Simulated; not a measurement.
# NaSi2Pd3: a trial structure relaxed

Where does NaSi2Pd3 go from the start given, ScCo3B2 type (P6/mmm, No. 191)?

Program: an electronic-structure code. Level of theory: DFT PBE, scalar-relativistic, plane waves, PAW. These are calculated values, not measurements.

## (1) The structure to begin with

It takes space group P6/mmm (No. 191, hexagonal). The conventional cell has a = 5.698 Å, b = 5.698 Å, c = 3.470 Å, α = 90.00°, β = 90.00°, γ = 120.00°. Na (site symmetry 6/mmm) is surrounded by 6 Si at 3.29 Å and 12 Pd at 3.34 Å and 2 Na at 3.47 Å. Around Si (site symmetry -6m2) lie 6 Pd at 2.39 Å and 3 Na at 3.29 Å. Around Pd (site symmetry mmm) lie 4 Si at 2.39 Å.

Coordinates:

```cif
data_structure
_symmetry_space_group_name_H-M 'P 1'
_symmetry_Int_Tables_number 1
_cell_length_a 5.6979
_cell_length_b 5.6979
_cell_length_c 3.4695
_cell_angle_alpha 90.000
_cell_angle_beta 90.000
_cell_angle_gamma 120.000
_cell_volume 97.55
loop_
_atom_site_label
_atom_site_type_symbol
_atom_site_fract_x
_atom_site_fract_y
_atom_site_fract_z
_atom_site_occupancy
Na1 Na 0.00000 0.00000 0.00000 1
Si1 Si 0.33333 0.66667 0.00000 1
Si2 Si 0.66667 0.33333 0.00000 1
Pd1 Pd 0.50000 0.00000 0.50000 1
Pd2 Pd 0.50000 0.50000 0.50000 1
Pd3 Pd 0.00000 0.50000 0.50000 1
```

## (2) Quick check of gap, pressure and forces

Input file input.yaml:

```yaml
crystal:
  lattice:
    - [5.6978708059, 0.0, 0.0]
    - [-2.8489354029, 4.9345008653, 0.0]
    - [0.0, 0.0, 3.4695354231]
  atoms:
    - { symbol: Na, position: [0.0, 0.0, 0.0] }
    - { symbol: Si, position: [0.3333333333, 0.6666666667, 0.0] }
    - { symbol: Si, position: [0.6666666667, 0.3333333333, 0.0] }
    - { symbol: Pd, position: [0.5, 0.0, 0.5] }
    - { symbol: Pd, position: [0.5, 0.5, 0.5] }
    - { symbol: Pd, position: [0.0, 0.5, 0.5] }
basis:
  ecutwfc: 420
kpoints:
  mp_grid: { grid: [6, 6, 6] }
hamiltonian:
  xc: pbe
scf:
  occupations: { method: gaussian, width: 0.1 }
  lower_state_search: "off"
output:
  forces: true
  stress: true
  eigenvalues: true
```

Started as:

```sh
$ dft run input.yaml --threads 1 --pin off --max-ram 2560MiB --backend cpu --events-out ev --progress --plain --runs-dir out
```

Log (excerpt; [...] marks lines left out):

```text
Warning: RAYON_NUM_THREADS=1 ignored (pool sized by the plan → 1); use --threads N
[...]
Pseudopotentials: kind: paw
Pseudopotential: Na, paw, valence charge 9, recommended cutoff 420 eV (normal), Na.paw
Pseudopotential: Si, paw, valence charge 4, recommended cutoff 420 eV (normal), Si.paw
Pseudopotential: Pd, paw, valence charge 18, recommended cutoff 420 eV (normal), Pd.paw
Functional definition: PBE
[...]
Crystal: 6 atoms, lattice volume = 97.550 Å³
Basis set: ecut = 420 eV, 1895 PW (Γ), exchange–correlation on 80×80×48 points (8 copies of the dense FFT grid, shifted against one another)
Bands: 43, of which v1, the nominal top of the filled ones, is band 36 counted from 1 (35 counted from 0)
Symmetry: 24 space group operations
[...]
SCF converged after 6 iterations
Free energy (F): -23679.548901 eV
[...]
E sigma→0 (E₀):  -23679.544964 eV
Entropy (-TS):   -0.007873 eV (-1.312 meV/atom)
Fermi energy:    13.227252 eV
[...]
--- Forces (eV/Å), atoms counted from 1 ---
  atom   1  Na     0.00000000     0.00000000     0.00000000
  atom   2  Si    -0.00000000     0.00000000     0.00000000
  atom   3  Si     0.00000000    -0.00000000    -0.00000000
  atom   4  Pd    -0.00000000     0.00000000     0.00000000
  atom   5  Pd     0.00000000    -0.00000000     0.00000000
  atom   6  Pd     0.00000000    -0.00000000     0.00000000
[...]
--- Stress (GPa, compression-positive) ---
        7.964350      -0.000000      -0.000000
       -0.000000       7.964350       0.000000
       -0.000000       0.000000      14.313038
  P = ⅓ Tr σ = 10.0806 GPa (100.806 kbar)
--- Band table (eV; the first three rows and the last of 28) ---
[...]
```

Run time: 5.9 s. Hardware: 1 thread of Arm Neoverse V1, shared host; peak memory 0.38 GiB.

From the probe: pressure 10.1 GPa, largest force 0.00 eV/Å, gap on this mesh none (metal). With stress or forces this large, a rough relaxation on a coarse mesh goes ahead of the careful one.

## (3) Rough relaxation on the coarse mesh

input.yaml: that of step 2 with these lines changed.

```diff
@@ -25 +25,6 @@
   eigenvalues: true
+relax:
+  adjacent_minimum: "off"
+  f_tol: 0.04
+  max_steps: 70
+  cell: { stress_tol: 0.4 }
```

Started as:

```sh
$ dft run input.yaml --threads 1 --pin off --max-ram 2560MiB --backend cpu --events-out ev --progress --plain --runs-dir out
```

Log:

```text
Warning: RAYON_NUM_THREADS=1 ignored (pool sized by the plan → 1); use --threads N
Engine: dft, aarch64-unknown-linux-gnu
[... 5 set-up lines as earlier in the session ...]
  parameter kappa = 0.804
  parameter beta = 0.06672455060314922
  exchange = pbe_x(kappa = kappa, mu = beta*pi^2/3)
  correlation = pbe_c(beta = beta)
Crystal: 6 atoms, lattice volume = 97.550 Å³
Basis set: ecut = 420 eV, 1895 PW (Γ), exchange–correlation on 80×80×48 points (8 copies of the dense FFT grid, shifted against one another)
Bands: 43, of which v1, the nominal top of the filled ones, is band 36 counted from 1 (35 counted from 0)
[... 1 set-up line as earlier in the session ...]
Space group: P6/mmm (ITA 191), of the structure as read, at distance tolerance 4.6e-5 Å
k-points: 28 of 216
Non-local potential: Na, projectors of the file, l = 0: 3, l = 1: 2, l = 2: 1
Non-local potential: Si, projectors of the file, l = 0: 2, l = 1: 2, l = 2: 2
Non-local potential: Pd, projectors of the file, l = 0: 2, l = 1: 2, l = 2: 2, l = 3: 1
PAW form: soft (Blöchl's): semilocal exchange-correlation on the pseudo side does not see the compensation charge
PAW one-centre angular grid: Na, 110 points (default); XC on 64 Gauss nodes
PAW one-centre angular grid: Si, 110 points (default); XC on 64 Gauss nodes
PAW one-centre angular grid: Pd, 590 points (default); XC on 64 Gauss nodes
Initial density: superposition of atomic densities (neutral atoms: chi_scale 0, normalization atom), corrected by the library's trained network
Initial wavefunctions: pseudopotential atomic-orbital guess
Functional: x = pbe(κ = 0.804, μ = 0.2195149727645171), c = pbe(β = 0.06672455060314922)
SCF iter   1: F=—  HF=-23679.549871 eV  |F-HF|=—  |Δ(HF+E_count)|=         —  Δρ=4.10e-3  dr2=1.39e-2  ethr=1.77e-3  ⟨swp⟩=6.3  Hψ=4748  notcnv=0  defer=3
preconditioner: auto → LDOS  [metal: Δε(μ)=0.075 eV  Ē_g=10.732 eV  σ=0.100 eV  W_gap=0.40  n_scr=32 (ndim 8)  ℏωp=25.2 eV  f_vac=0.021  D(μ)=1.55/eV (n_scr^D=6)  β→1.0]
SCF iter   2: F=—  HF=-23679.552781 eV  |F-HF|=—  |Δ(HF+E_count)|=   2.91e-3  Δρ=4.22e-3  dr2=1.71e-2  ethr=1.96e-5  ⟨swp⟩=2.0  Hψ=2304  notcnv=0  defer=5
SCF iter   3: F=—  HF=-23679.548925 eV  |F-HF|=—  |Δ(HF+E_count)|=   3.86e-3  Δρ=6.62e-4  dr2=3.39e-4  ethr=1.96e-5  ⟨swp⟩=2.5  Hψ=1907  notcnv=0  defer=5
SCF iter   4: F=—  HF=-23679.548858 eV  |F-HF|=—  |Δ(HF+E_count)|=   6.74e-5  Δρ=4.91e-5  dr2=1.28e-6  ethr=4.77e-7  ⟨swp⟩=2.2  Hψ=1733  notcnv=0  defer=5
SCF iter   5: F=—  HF=-23679.548901 eV  |F-HF|=—  |Δ(HF+E_count)|=   4.28e-5  Δρ=9.79e-6  dr2=6.64e-8  ethr=1.80e-9  ⟨swp⟩=2.0  Hψ=2088  notcnv=0  defer=5
SCF iter   6: F=-23679.548901 eV  HF=-23679.548901 eV  |F-HF|=3.67e-9  |Δ(HF+E_count)|=   2.53e-8  Δρ=3.07e-6  dr2=4.86e-9  ethr=9.35e-11  ⟨swp⟩=6.2  Hψ=5051  notcnv=0
SCF 1 converged in 6 iterations: F = -23679.548901 eV  dr2 = 4.86e-9
relax step   1: F+E_penalty+E_count = -23679.54890054 eV  Δ(F+E_penalty+E_count) = +0.000e0 eV  max|allowed force component| = 2.436e-16 eV/Å  Δτ_max = 0.0000 Å  P = +10.081 GPa  Ω = 97.550 Å³  (6 SCF iters, dr2 threshold 1.00e-7 eV, accepted)
Crystal: 6 atoms, lattice volume = 103.846 Å³
Basis set: ecut = 420 eV, 2027 PW (Γ), exchange–correlation on 80×80×48 points (8 copies of the dense FFT grid, shifted against one another)
Initial density: handed on by an earlier stage of this run
Initial wavefunctions: those handed on with the density
iter 1 solved again at ethr=2.98e-4 eV; its pass at ethr=3.10e-3 eV (dr2=2.12e-1 eV) is discarded
SCF iter   1: F=—  HF=-23679.821949 eV  |F-HF|=—  |Δ(HF+E_count)|=         —  Δρ=1.11e-2  dr2=2.18e-1  ethr=2.98e-4  ⟨swp⟩=1.0  Hψ=5323  notcnv=0
preconditioner: auto → LDOS  [metal: Δε(μ)=0.046 eV  Ē_g=10.341 eV  σ=0.100 eV  W_gap=0.25  n_scr=32 (ndim 8)  ℏωp=24.4 eV  f_vac=0.024  D(μ)=1.73/eV (n_scr^D=6)  β→1.0]
SCF iter   2: F=—  HF=-23679.801665 eV  |F-HF|=—  |Δ(HF+E_count)|=   2.03e-2  Δρ=1.16e-2  dr2=1.44e-1  ethr=2.98e-4  ⟨swp⟩=2.1  Hψ=1949  notcnv=0
SCF iter   3: F=—  HF=-23679.772548 eV  |F-HF|=—  |Δ(HF+E_count)|=   2.91e-2  Δρ=2.01e-3  dr2=4.77e-3  ethr=2.03e-4  ⟨swp⟩=2.0  Hψ=2000  notcnv=0  defer=40
SCF iter   4: F=—  HF=-23679.771545 eV  |F-HF|=—  |Δ(HF+E_count)|=   1.00e-3  Δρ=2.04e-4  dr2=3.97e-5  ethr=6.71e-6  ⟨swp⟩=2.0  Hψ=1610  notcnv=0  defer=40
SCF iter   5: F=—  HF=-23679.771581 eV  |F-HF|=—  |Δ(HF+E_count)|=   3.57e-5  Δρ=2.55e-5  dr2=3.01e-7  ethr=8.45e-10  ⟨swp⟩=7.6  Hψ=5972  notcnv=0
SCF iter   6: F=-23679.771581 eV  HF=-23679.771581 eV  |F-HF|=7.89e-9  |Δ(HF+E_count)|=   1.08e-7  Δρ=4.67e-6  dr2=1.33e-8  ethr=4.24e-10  ⟨swp⟩=2.0  Hψ=4259  notcnv=0
SCF 2 converged in 6 iterations: F = -23679.771581 eV  dr2 = 1.33e-8
relax step   2: F+E_penalty+E_count = -23679.77158130 eV  Δ(F+E_penalty+E_count) = -2.227e-1 eV  max|allowed force component| = 6.785e-17 eV/Å  Δτ_max = 0.0000 Å  P = +1.231 GPa  Ω = 103.846 Å³  energy of the carried Pulay correction = -2.070e-3 eV  (6 SCF iters, dr2 threshold 6.00e-7 eV, accepted)
Crystal: 6 atoms, lattice volume = 104.411 Å³
Basis set: ecut = 420 eV, 2077 PW (Γ), exchange–correlation on 80×80×48 points (8 copies of the dense FFT grid, shifted against one another)
iter 1 solved again at ethr=3.41e-6 eV; its pass at ethr=3.10e-3 eV (dr2=2.42e-3 eV) is discarded
SCF iter   1: F=—  HF=-23679.787455 eV  |F-HF|=—  |Δ(HF+E_count)|=         —  Δρ=1.77e-3  dr2=3.00e-3  ethr=3.41e-6  ⟨swp⟩=2.0  Hψ=6151  notcnv=0
preconditioner: auto → LDOS  [metal: Δε(μ)=0.036 eV  Ē_g=10.251 eV  σ=0.100 eV  W_gap=0.20  n_scr=32 (ndim 8)  ℏωp=24.4 eV  f_vac=0.026  D(μ)=1.74/eV (n_scr^D=6)  β→1.0]
SCF iter   2: F=—  HF=-23679.787031 eV  |F-HF|=—  |Δ(HF+E_count)|=   4.23e-4  Δρ=1.14e-3  dr2=1.42e-3  ethr=3.41e-6  ⟨swp⟩=2.0  Hψ=1744  notcnv=0
SCF iter   3: F=—  HF=-23679.786776 eV  |F-HF|=—  |Δ(HF+E_count)|=   2.55e-4  Δρ=4.48e-4  dr2=2.04e-4  ethr=2.00e-6  ⟨swp⟩=2.0  Hψ=1696  notcnv=0
SCF iter   4: F=—  HF=-23679.786779 eV  |F-HF|=—  |Δ(HF+E_count)|=   2.44e-6  Δρ=6.95e-5  dr2=4.87e-6  ethr=2.87e-7  ⟨swp⟩=2.1  Hψ=1632  notcnv=0
SCF iter   5: F=-23679.786778 eV  HF=-23679.786778 eV  |F-HF|=1.16e-8  |Δ(HF+E_count)|=   8.39e-7  Δρ=5.79e-6  dr2=2.79e-8  ethr=8.45e-10  ⟨swp⟩=5.7  Hψ=4617  notcnv=0
SCF 3 converged in 5 iterations: F = -23679.786778 eV  dr2 = 2.79e-8
relax step   3: F+E_penalty+E_count = -23679.78677799 eV  Δ(F+E_penalty+E_count) = -1.520e-2 eV  max|allowed force component| = 1.789e-16 eV/Å  Δτ_max = 0.0000 Å  P = +0.101 GPa  Ω = 104.411 Å³  energy of the carried Pulay correction = -2.319e-3 eV  (5 SCF iters, dr2 threshold 6.00e-7 eV, accepted)
Crystal: 6 atoms, lattice volume = 103.932 Å³
Basis set: ecut = 420 eV, 2029 PW (Γ), exchange–correlation on 80×80×48 points (8 copies of the dense FFT grid, shifted against one another)
iter 1 solved again at ethr=1.30e-5 eV; its pass at ethr=3.10e-3 eV (dr2=9.25e-3 eV) is discarded
SCF iter   1: F=—  HF=-23679.803285 eV  |F-HF|=—  |Δ(HF+E_count)|=         —  Δρ=4.22e-3  dr2=9.02e-3  ethr=1.30e-5  ⟨swp⟩=1.5  Hψ=6047  notcnv=0
preconditioner: auto → LDOS  [metal: Δε(μ)=0.009 eV  Ē_g=10.220 eV  σ=0.100 eV  W_gap=0.05  n_scr=32 (ndim 8)  ℏωp=24.4 eV  f_vac=0.025  D(μ)=2.42/eV (n_scr^D=8)  β→1.0]
SCF iter   2: F=—  HF=-23679.801493 eV  |F-HF|=—  |Δ(HF+E_count)|=   1.79e-3  Δρ=1.10e-3  dr2=6.30e-4  ethr=1.27e-5  ⟨swp⟩=2.9  Hψ=2283  notcnv=0
SCF iter   3: F=—  HF=-23679.801301 eV  |F-HF|=—  |Δ(HF+E_count)|=   1.92e-4  Δρ=3.45e-4  dr2=1.11e-4  ethr=8.87e-7  ⟨swp⟩=2.0  Hψ=2164  notcnv=0
SCF iter   4: F=—  HF=-23679.801335 eV  |F-HF|=—  |Δ(HF+E_count)|=   3.44e-5  Δρ=7.85e-5  dr2=3.62e-6  ethr=1.57e-7  ⟨swp⟩=2.0  Hψ=1689  notcnv=0
SCF iter   5: F=-23679.801334 eV  HF=-23679.801334 eV  |F-HF|=2.84e-8  |Δ(HF+E_count)|=   1.02e-6  Δρ=1.28e-5  dr2=6.84e-8  ethr=8.45e-10  ⟨swp⟩=5.6  Hψ=4647  notcnv=0
SCF 4 converged in 5 iterations: F = -23679.801334 eV  dr2 = 6.84e-8
relax step   4: F+E_penalty+E_count = -23679.80133437 eV  Δ(F+E_penalty+E_count) = -1.456e-2 eV  max|allowed force component| = 1.727e-16 eV/Å  Δτ_max = 0.0000 Å  P = -0.667 GPa  Ω = 103.932 Å³  energy of the carried Pulay correction = -2.366e-3 eV  (5 SCF iters, dr2 threshold 6.00e-7 eV, accepted)
Crystal: 6 atoms, lattice volume = 103.266 Å³
iter 1 solved again at ethr=3.09e-6 eV; its pass at ethr=3.10e-3 eV (dr2=2.19e-3 eV) is discarded
SCF iter   1: F=—  HF=-23679.803337 eV  |F-HF|=—  |Δ(HF+E_count)|=         —  Δρ=1.23e-3  dr2=2.57e-3  ethr=3.09e-6  ⟨swp⟩=2.2  Hψ=5016  notcnv=0
preconditioner: auto → LDOS  [metal: Δε(μ)=0.009 eV  Ē_g=10.250 eV  σ=0.100 eV  W_gap=0.05  n_scr=32 (ndim 8)  ℏωp=24.5 eV  f_vac=0.024  D(μ)=2.46/eV (n_scr^D=8)  β→1.0]
SCF iter   2: F=—  HF=-23679.802952 eV  |F-HF|=—  |Δ(HF+E_count)|=   3.85e-4  Δρ=9.03e-4  dr2=7.43e-4  ethr=3.09e-6  ⟨swp⟩=2.0  Hψ=1720  notcnv=0
SCF iter   3: F=—  HF=-23679.802813 eV  |F-HF|=—  |Δ(HF+E_count)|=   1.38e-4  Δρ=2.45e-4  dr2=6.38e-5  ethr=1.05e-6  ⟨swp⟩=2.1  Hψ=1806  notcnv=0
SCF iter   4: F=—  HF=-23679.802867 eV  |F-HF|=—  |Δ(HF+E_count)|=   5.35e-5  Δρ=3.86e-5  dr2=1.61e-6  ethr=8.98e-8  ⟨swp⟩=2.0  Hψ=1580  notcnv=0
SCF iter   5: F=-23679.802867 eV  HF=-23679.802867 eV  |F-HF|=6.84e-10  |Δ(HF+E_count)|=   1.59e-7  Δρ=3.64e-6  dr2=7.34e-9  ethr=8.45e-10  ⟨swp⟩=5.1  Hψ=4552  notcnv=0
SCF 5 converged in 5 iterations: F = -23679.802867 eV  dr2 = 7.34e-9
relax step   5: F+E_penalty+E_count = -23679.80286652 eV  Δ(F+E_penalty+E_count) = -1.532e-3 eV  max|allowed force component| = 1.573e-16 eV/Å  Δτ_max = 0.0000 Å  P = +0.017 GPa  Ω = 103.266 Å³  energy of the carried Pulay correction = -2.163e-3 eV  (5 SCF iters, dr2 threshold 6.00e-7 eV, accepted)
Basis set: ecut = 420 eV, 2029 PW (Γ), exchange–correlation on 80×80×50 points (8 copies of the dense FFT grid, shifted against one another)
Initial wavefunctions: pseudopotential atomic-orbital guess (no wavefunctions were taken with the density)
iter 1 solved again at ethr=8.37e-8 eV; its pass at ethr=3.10e-3 eV (dr2=5.94e-5 eV) is discarded
SCF iter   1: F=—  HF=-23679.803646 eV  |F-HF|=—  |Δ(HF+E_count)|=         —  Δρ=3.73e-4  dr2=4.54e-6  ethr=8.37e-8  ⟨swp⟩=3.0  Hψ=7671  notcnv=0
preconditioner: auto → LDOS  [metal: Δε(μ)=0.009 eV  Ē_g=10.255 eV  σ=0.100 eV  W_gap=0.05  n_scr=32 (ndim 8)  ℏωp=24.5 eV  f_vac=0.023  D(μ)=2.43/eV (n_scr^D=8)  β→1.0]
SCF iter   2: F=—  HF=-23679.805100 eV  |F-HF|=—  |Δ(HF+E_count)|=   1.45e-3  Δρ=2.46e-5  dr2=2.53e-7  ethr=6.40e-9  ⟨swp⟩=2.8  Hψ=2146  notcnv=0
SCF iter   3: F=—  HF=-23679.805100 eV  |F-HF|=—  |Δ(HF+E_count)|=   1.04e-7  Δρ=1.22e-5  dr2=1.10e-7  ethr=3.56e-10  ⟨swp⟩=2.0  Hψ=2186  notcnv=0
SCF iter   4: F=-23679.805100 eV  HF=-23679.805100 eV  |F-HF|=8.88e-10  |Δ(HF+E_count)|=   8.64e-9  Δρ=2.39e-6  dr2=2.22e-9  ethr=5.41e-12  ⟨swp⟩=4.0  Hψ=5763  notcnv=0
SCF 6 converged in 4 iterations: F = -23679.805100 eV  dr2 = 2.22e-9
relax step   6: F+E_penalty+E_count = -23679.80510002 eV  Δ(F+E_penalty+E_count) = -2.233e-3 eV  max|allowed force component| = 1.110e-16 eV/Å  Δτ_max = 0.0000 Å  P = +0.027 GPa  Ω = 103.266 Å³  stress off target by 9.74e-2 GPa  SCF on the basis re-selected at this cell (its energy is not comparable with the rows above)  (4 SCF iters)
basis re-selected at this cell: Δ(F+E_penalty+E_count) = -2.233e-3 eV, ΔP = +0.009 GPa vs the last step (what re-selecting the basis moved, of the pressure what is left beyond the Pulay correction that the steps carried, after the strain that the cell walked since its last selection, with what the two solves' SCF thresholds leave and, on support functions, any second-order correction that the steps lacked; it is no measure of the basis error at this ecutwfc). The dense FFT grid was sized anew with the basis: this SCF ran on 40×40×25 points, the steps before it on 40×40×24, so part of this shift can come from that change (see relax.cell in the input reference). This SCF's stress stands 9.74e-2 GPa from its target on what of the cell is left free (relax.cell.stress_tol is 4.00e-1 GPa) and its largest allowed force component is 1.11e-16 eV/Å (relax.f_tol is 4.00e-2 eV/Å): within both
SCF converged after 4 iterations
Free energy (F): -23679.805100 eV
Harris-Foulkes:  -23679.805100 eV  (|F-HF|=8.88e-10)
Internal energy: -23679.792942 eV  (E = F + TS)
E sigma→0 (E₀):  -23679.799021 eV
Entropy (-TS):   -0.012158 eV (-2.026 meV/atom)
Fermi energy:    12.167337 eV
--- Per-component energies (eV) ---
  E_band       = -957.499541
  E_kinetic    = 1747.135604
  E_local      = -9210.847454  (includes V_loc(G=0)·N_el)
  E_nonlocal   = 813.694376
  E_hartree    = 3754.069347
  E_xc         = -658.353436
  E_vxc        = -782.512994  (∫ρ·V_xc dr)
  E_paw        = -12538.887262  (= ΣΔE_a)
  E_vpaw       = -1033.107744  (= ΣTr[D̂ρ^β])
  E_aug_tail   = 0.000543  (compensation charges beyond the density's cutoff)
  E_ewald      = -7586.604660
  E_smearing   = -0.012158  (= −TS)
  E_closure    = -0.000000  (closes the sum)
  Σ components = -23679.805100   (vs F -23679.805100, Δ=0.00e0)
--- Forces (eV/Å), atoms counted from 1 ---
  atom   1  Na    -0.00000000    -0.00000000     0.00000000
  atom   2  Si     0.00000000    -0.00000000     0.00000000
  atom   3  Si    -0.00000000     0.00000000     0.00000000
  atom   4  Pd     0.00000000    -0.00000000     0.00000000
  atom   5  Pd     0.00000000     0.00000000     0.00000000
  atom   6  Pd     0.00000000     0.00000000     0.00000000
  max |Σ_I F_I| component: 1.85e-17 eV/Å
--- Stress (GPa, compression-positive) ---
       -0.008931      -0.000000       0.000000
       -0.000000      -0.008931      -0.000000
       -0.000000      -0.000000       0.097367
  P = ⅓ Tr σ = 0.0265 GPa (0.265 kbar)
--- Band table (eV; the first three rows and the last of 28) ---
  k-point 0: bands = ["-72.7502", "-72.7319", "-72.7319", "-39.7403", "-38.7281", "-38.6160", "-38.5923", "-38.5923", "-38.5494", "-38.5494", "-38.2516", "-38.2516", "-38.1876", "-11.6605", "-11.6605", "-11.6573", "1.4608", "5.2594", "6.0705", "6.4808", "6.4808", "6.5930", "7.8193", "7.8193", "8.1278", "8.4026", "8.4026", "9.5855", "9.5855", "9.9288", "9.9987", "9.9987", "10.9759", "10.9759", "11.1394", "11.7693", "13.1108", "13.1108", "15.7597", "18.2047", "18.5489", "18.5489", "18.8907"]
  k-point 1: bands = ["-72.7501", "-72.7319", "-72.7319", "-39.7401", "-38.7277", "-38.6182", "-38.5940", "-38.5940", "-38.5493", "-38.5493", "-38.2514", "-38.2514", "-38.1875", "-11.6627", "-11.6600", "-11.6600", "1.7874", "4.4597", "6.4495", "6.8253", "6.8253", "7.1831", "7.8892", "7.8892", "8.0071", "8.0071", "8.1981", "9.4837", "9.4837", "9.8735", "10.0059", "10.0059", "10.7460", "11.1411", "11.7518", "11.7518", "12.7534", "12.7534", "16.1830", "16.4584", "18.4124", "18.4124", "18.6679"]
  k-point 2: bands = ["-72.7500", "-72.7318", "-72.7318", "-39.7397", "-38.7270", "-38.6224", "-38.5974", "-38.5974", "-38.5491", "-38.5491", "-38.2512", "-38.2512", "-38.1873", "-11.6735", "-11.6590", "-11.6590", "2.7026", "3.7621", "5.7511", "7.4780", "7.4780", "7.5455", "7.5455", "8.3239", "8.3239", "8.3452", "8.7123", "9.3110", "9.3110", "9.4743", "9.7662", "10.0198", "10.0198", "11.1446", "11.5628", "11.5628", "13.3628", "13.3628", "14.4471", "16.5335", "16.9850", "16.9850", "17.5858"]
  k-point 27: bands = ["-72.7408", "-72.7408", "-72.7318", "-39.7395", "-38.6351", "-38.6351", "-38.6119", "-38.6119", "-38.5991", "-38.5393", "-38.2612", "-38.2224", "-38.2224", "-11.6786", "-11.6586", "-11.6586", "3.6692", "3.6692", "6.3845", "6.3845", "7.2944", "7.9886", "7.9886", "8.1625", "8.2499", "8.8603", "8.8603", "9.3955", "9.3955", "9.4344", "9.6786", "9.6786", "9.9652", "10.0633", "10.0633", "10.9323", "11.7901", "15.3125", "15.3125", "17.0191", "17.0845", "17.1841", "17.1841"]
--- Relaxed structure (5 steps of the walk, 5 accepted, 1 SCFs on fresh bases) ---
  F+E_penalty+E_count = -23679.80510002 eV   max|allowed force component| = 1.110e-16 eV/Å   (the final SCF, on the basis selected at the relaxed cell)
  cell:  # Å, volume = 103.2659 Å³
    - [5.679911331979979, -2.877673565443573e-11, -3.3197006086857796e-29]
    - [-2.8399556659650687, 4.918947504752158, 5.6745150951716776e-18]
    - [4.83854560843056e-35, 3.98985260491539e-18, 3.6960956523466]
  atoms:
    - { symbol: Na, position: [9.002169039151506e-35, 8.239642095081214e-35, -6.7459748281784404e-37] }
    - { symbol: Si, position: [0.33333333333333337, 0.6666666666666667, 0.0] }
    - { symbol: Si, position: [0.6666666666666667, 0.33333333333333337, -1.925929944387236e-34] }
    - { symbol: Pd, position: [0.49999999999999994, 3.8209689354314726e-28, 0.49999999999999994] }
    - { symbol: Pd, position: [0.5000000000000001, 0.5, 0.49999999999999994] }
    - { symbol: Pd, position: [-2.0277979186794957e-19, 0.49999999999999994, 0.49999999999999994] }
```

Run time: 41 s. Hardware: 1 thread of Arm Neoverse V1, shared host; peak memory 0.41 GiB.

Relaxation path:

| step | E - E(step 1) (eV/cell) | largest force component (eV/Å) | pressure (GPa) | volume (Å³) |
| --- | --- | --- | --- | --- |
| 1 | 0.0000 | 0.0000 | 10.08 | 97.55 |
| 2 | -0.2227 | 0.0000 | 1.23 | 103.85 |
| 3 | -0.2379 | 0.0000 | 0.10 | 104.41 |
| 4 | -0.2524 | 0.0000 | -0.67 | 103.93 |
| 5 | -0.2540 | 0.0000 | 0.02 | 103.27 |
| 6 | -0.2562 | 0.0000 | 0.03 | 103.27 |

Step 1 is the start. Step 6 repeats the geometry before it on a plane-wave basis chosen anew for that cell, so its energy need not be comparable with the rows above.

|  | before | after | change |
| --- | --- | --- | --- |
| a (Å) | 5.698 | 5.680 | -0.3 % |
| b (Å) | 5.698 | 5.680 | -0.3 % |
| c (Å) | 3.470 | 3.696 | +6.5 % |
| volume (Å³/atom) | 16.26 | 17.21 | +5.9 % |
| shortest distance (Å) | 2.391 | 2.471 | +3.3 % |
| space group (0.01 Å) | P6/mmm | P6/mmm | same |

Forces and stress were held to the start's 24 operations: a distortion of lower symmetry was not tested.

[end of part 1 of 2]
